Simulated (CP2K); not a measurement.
# GaClF (SMILES [F][Ga][Cl]): UBLYP-D3(BJ)/DZVP-MOLOPT-SR-GTH (core potential)

What is the energy change on altering one bond length of GaClF at UBLYP-D3(BJ)/DZVP-MOLOPT-SR-GTH (core potential)? 

The calculation is run with CP2K 2026.2.

3 further runs of the same task are left out: 2 that didn't finish, 1 set aside as unsound or not needed.

### 1 The molecule

The species is GaClF (3 atoms), meant as a doublet with charge 0. SMILES: `[F][Ga][Cl]`. Geometry: relaxed at PBE0-D4/def2-TZVP.

Bond lengths: F1–Ga2 1.758 Å, Ga2–Cl3 2.157 Å. Angles: F1–Ga2–Cl3 117.7°.

### 2 A single-point energy at UBLYP-D3(BJ)/DZVP-MOLOPT-SR-GTH (core potential)

The input, run.inp:

```
&FORCE_EVAL
    METHOD QUICKSTEP
    &DFT
        BASIS_SET_FILE_NAME BASIS_MOLOPT
        POTENTIAL_FILE_NAME GTH_POTENTIALS
        CHARGE 0
        MULTIPLICITY 2
        LSD T
        &QS
            METHOD GPW
            EPS_DEFAULT 1.0E-10
        &END QS
        &MGRID
            CUTOFF 400
            REL_CUTOFF 50
            NGRIDS 4
        &END MGRID
        &POISSON
            PERIODIC NONE
            POISSON_SOLVER MULTIPOLE
        &END POISSON
        &SCF
            SCF_GUESS ATOMIC
            EPS_SCF 1.0E-05
            MAX_SCF 40
            &OT ON
                MINIMIZER DIIS
                PRECONDITIONER FULL_ALL
            &END OT
            &OUTER_SCF
                EPS_SCF 1.0E-05
                MAX_SCF 2
            &END OUTER_SCF
        &END SCF
        &XC
            &XC_FUNCTIONAL BLYP
            &END XC_FUNCTIONAL
            &VDW_POTENTIAL
                POTENTIAL_TYPE PAIR_POTENTIAL
                &PAIR_POTENTIAL
                    TYPE DFTD3(BJ)
                    PARAMETER_FILE_NAME dftd3.dat
                    REFERENCE_FUNCTIONAL BLYP
                    R_CUTOFF 15
                &END PAIR_POTENTIAL
            &END VDW_POTENTIAL
        &END XC
        &PRINT
            &MOMENTS
                PERIODIC F
                REFERENCE COM
                MAX_MOMENT 1
            &END MOMENTS
            &MO_CUBES
                NLUMO 2
                NHOMO -1
                WRITE_CUBE F
            &END MO_CUBES
            &HIRSHFELD OFF
            &END HIRSHFELD
        &END PRINT
    &END DFT
    &SUBSYS
        &CELL
            ABC [angstrom] 9.8 8.7 8.4
            PERIODIC NONE
        &END CELL
        &COORD
            F     -1.421100     0.295900    -0.754800
            Ga     0.066400     0.649600     0.112200
            Cl     1.343900    -1.010300     0.629300
        &END COORD
        &TOPOLOGY
            &CENTER_COORDINATES
            &END CENTER_COORDINATES
        &END TOPOLOGY
        &KIND F
            BASIS_SET DZVP-MOLOPT-SR-GTH-q7
            POTENTIAL GTH-BLYP-q7
        &END KIND
        &KIND Ga
            BASIS_SET DZVP-MOLOPT-SR-GTH-q13
            POTENTIAL GTH-BLYP-q13
        &END KIND
        &KIND Cl
            BASIS_SET DZVP-MOLOPT-SR-GTH-q7
            POTENTIAL GTH-BLYP-q7
        &END KIND
    &END SUBSYS
&END FORCE_EVAL
&GLOBAL
    PROJECT_NAME run
    RUN_TYPE ENERGY
    PRINT_LEVEL MEDIUM
&END GLOBAL
```

Run with:

```
$ OMP_NUM_THREADS=1 cp2k.psmp -i run.inp > run.out 2>&1
```

The log of the run:

```text
CP2K| version string:                                       CP2K version 2026.2
[...]
 GLOBAL| Method name                                                        CP2K
[...]
 GLOBAL| Run type                                                         ENERGY
[...]
 DFT| Spin unrestricted (spin-polarized) Kohn-Sham calculation               UKS
 DFT| Multiplicity                                                             2
[...]
 DFT| Charge                                                                   0
[...]
 FUNCTIONAL| BECKE88:
 FUNCTIONAL| LYP:
[...]
 QS| Method:                                                                 GPW
[...]
 QS| Density cutoff [a.u.]:                                                200.0
[...]
 QS| Relative density cutoff [a.u.]:                                        25.0
[...]
                             - Atoms:                                          3
[...]
                             - Spherical basis functions:                     51
[...]
 Number of electrons:                                                         14
[...]
     1 OT DIIS     0.15E+00    1.0     0.06442718      -112.6339954989 -1.13E+02
[...]
    20 OT DIIS     0.15E+00    1.3     0.00000592      -113.6271205750 -6.33E-08
  *** SCF run converged in    20 steps ***
[...]
  Overlap energy of the core charge distribution:               0.00000001818001
  Self energy of the core charge distribution:               -195.64777064047490
  Core Hamiltonian energy:                                     55.26496407340987
  Hartree energy:                                              44.45294253863255
  Exchange-correlation energy:                                -17.69323916540213
  Dispersion energy:                                           -0.00401739929809
  Total energy:                                              -113.62712057495268
[...]
                     Mulliken Population Analysis
 #  Atom  Element  Kind  Atomic population (alpha,beta) Net charge  Spin moment
       1     F        1         3.716349     3.611314    -0.327663     0.105036
       2     Ga       2         6.614151     5.934979     0.450871     0.679172
       3     Cl       3         3.669500     3.453708    -0.123207     0.215792
 # Total charge and spin       14.000000    13.000000    -0.000000     1.000000
[...]
  Dipole moment [Debye]
    X=  0.9790597E+00 Y=  0.1492238E+01 Z=  0.7263776E+00  Total=      1.9269036
[...]
 HOMO - LUMO gap [eV] :    2.580845
 ENERGY| Total FORCE_EVAL ( QS ) energy [hartree]           -113.627120574952684
[...]
```

It took 25 s on 1 thread of Arm Neoverse V2, shared host; peak memory 0.8 GiB.

### 3 The distorted shape at the same level

The input, molecule.inp:

```
&FORCE_EVAL
  METHOD QUICKSTEP
  &DFT
    BASIS_SET_FILE_NAME BASIS_MOLOPT
    POTENTIAL_FILE_NAME GTH_POTENTIALS
    CHARGE 0
    MULTIPLICITY 2
    UNRESTRICTED_KOHN_SHAM T
    &QS
      METHOD GPW
      EPS_DEFAULT 1.0E-10
    &END
    ! plane-wave cutoff in Ry
    &MGRID
      CUTOFF 400
      REL_CUTOFF 50
      NGRIDS 4
    &END
    ! isolated system
    &POISSON
      PERIODIC NONE
      POISSON_SOLVER MULTIPOLE
    &END
    ! SCF settings
    &SCF
      SCF_GUESS ATOMIC
      EPS_SCF 1.0E-05
      MAX_SCF 40
      &OT ON
        MINIMIZER DIIS
        PRECONDITIONER FULL_ALL
      &END
      &OUTER_SCF
        EPS_SCF 1.0E-05
        MAX_SCF 2
      &END
    &END
    ! functional
    &XC
      &XC_FUNCTIONAL BLYP
      &END
      &VDW_POTENTIAL
        POTENTIAL_TYPE PAIR_POTENTIAL
        &PAIR_POTENTIAL
          TYPE DFTD3(BJ)
          PARAMETER_FILE_NAME dftd3.dat
          REFERENCE_FUNCTIONAL BLYP
          R_CUTOFF 15
        &END
      &END
    &END
    ! extra output
    &PRINT
      &MOMENTS
        PERIODIC F
        REFERENCE COM
        MAX_MOMENT 1
      &END
      &MO_CUBES
        NLUMO 2
        NHOMO -1
        WRITE_CUBE F
      &END
      &HIRSHFELD OFF
      &END
    &END
  &END
  ! atoms, cell and kinds
  &SUBSYS
    &CELL
      ABC [angstrom] 10 8.7 8.5
      PERIODIC NONE
    &END
    &COORD
      F     -1.644195     0.242852    -0.884833
      Ga     0.066400     0.649600     0.112200
      Cl     1.343900    -1.010300     0.629300
    &END
    &TOPOLOGY
      &CENTER_COORDINATES
      &END
    &END
    &KIND F
      BASIS_SET DZVP-MOLOPT-SR-GTH-q7
      POTENTIAL GTH-BLYP-q7
    &END
    &KIND Ga
      BASIS_SET DZVP-MOLOPT-SR-GTH-q13
      POTENTIAL GTH-BLYP-q13
    &END
    &KIND Cl
      BASIS_SET DZVP-MOLOPT-SR-GTH-q7
      POTENTIAL GTH-BLYP-q7
    &END
  &END
&END

&GLOBAL
  PROJECT_NAME molecule
  RUN_TYPE ENERGY
  PRINT_LEVEL MEDIUM
&END
```

Run with:

```
$ OMP_NUM_THREADS=1 cp2k.psmp -i molecule.inp -o molecule.out
```

The log of the run:

```text
CP2K| version string:                                       CP2K version 2026.2
[...]
 GLOBAL| Method name                                                        CP2K
[...]
 GLOBAL| Run type                                                         ENERGY
[...]
 DFT| Spin unrestricted (spin-polarized) Kohn-Sham calculation               UKS
 DFT| Multiplicity                                                             2
[...]
 DFT| Charge                                                                   0
[...]
 FUNCTIONAL| BECKE88:
 FUNCTIONAL| LYP:
[...]
 QS| Method:                                                                 GPW
[...]
 QS| Density cutoff [a.u.]:                                                200.0
[...]
 QS| Relative density cutoff [a.u.]:                                        25.0
[...]
                             - Atoms:                                          3
[...]
                             - Spherical basis functions:                     51
[...]
 Number of electrons:                                                         14
[...]
     1 OT DIIS     0.15E+00    1.1     0.06806558      -112.6394230328 -1.13E+02
[...]
    17 OT DIIS     0.15E+00    1.1     0.00000587      -113.6129045789 -3.49E-08
  *** SCF run converged in    17 steps ***
[...]
  Overlap energy of the core charge distribution:               0.00000000394167
  Self energy of the core charge distribution:               -195.64777064047490
  Core Hamiltonian energy:                                     55.05449459417652
  Hartree energy:                                              44.61501072909042
  Exchange-correlation energy:                                -17.63071353244411
  Dispersion energy:                                           -0.00392573314445
  Total energy:                                              -113.61290457885485
[...]
                     Mulliken Population Analysis
 #  Atom  Element  Kind  Atomic population (alpha,beta) Net charge  Spin moment
       1     F        1         3.792980     3.597895    -0.390875     0.195085
       2     Ga       2         6.544933     5.961798     0.493269     0.583135
       3     Cl       3         3.662087     3.440307    -0.102394     0.221780
 # Total charge and spin       14.000000    13.000000    -0.000000     1.000000
[...]
  Dipole moment [Debye]
    X=  0.1947765E+01 Y=  0.1578554E+01 Z=  0.1284073E+01  Total=      2.8168182
[...]
 HOMO - LUMO gap [eV] :    2.190890
 ENERGY| Total FORCE_EVAL ( QS ) energy [hartree]           -113.612904578854852
[...]
```

It took 21 s on 1 thread of Arm Neoverse V2, shared host; peak memory 0.83 GiB.

### 4 Results

At UBLYP-D3(BJ)/DZVP-MOLOPT-SR-GTH (core potential):

| quantity | value |
| --- | --- |
| first shape: total energy | -113.62712 Eh |
| first shape: dipole moment | 1.93 D |
| first shape: HOMO energy (highest over α and β) | -6.09 eV |
| first shape: LUMO energy (lowest over α and β) | -5.20 eV |
| first shape: dispersion energy | -10.55 kJ/mol |
| first shape: ⟨S²⟩ | 0.752 |
| distorted shape: total energy | -113.61290 Eh |
| distorted shape: dipole moment | 2.82 D |
| distorted shape: HOMO energy (highest over α and β) | -6.58 eV |
| distorted shape: LUMO energy (lowest over α and β) | -5.72 eV |
| distorted shape: dispersion energy | -10.31 kJ/mol |
| distorted shape: ⟨S²⟩ | 0.752 |
| energy change with the F1–Ga2 bond stretched from 1.758 to 2.021 Å | 0.387 eV |

**Reading.** With the F1–Ga2 bond stretched from 1.758 to 2.021 Å the energy rises by 0.39 eV (8.9 kcal/mol). The first shape isn't relaxed at this level, so the change isn't measured from a minimum.
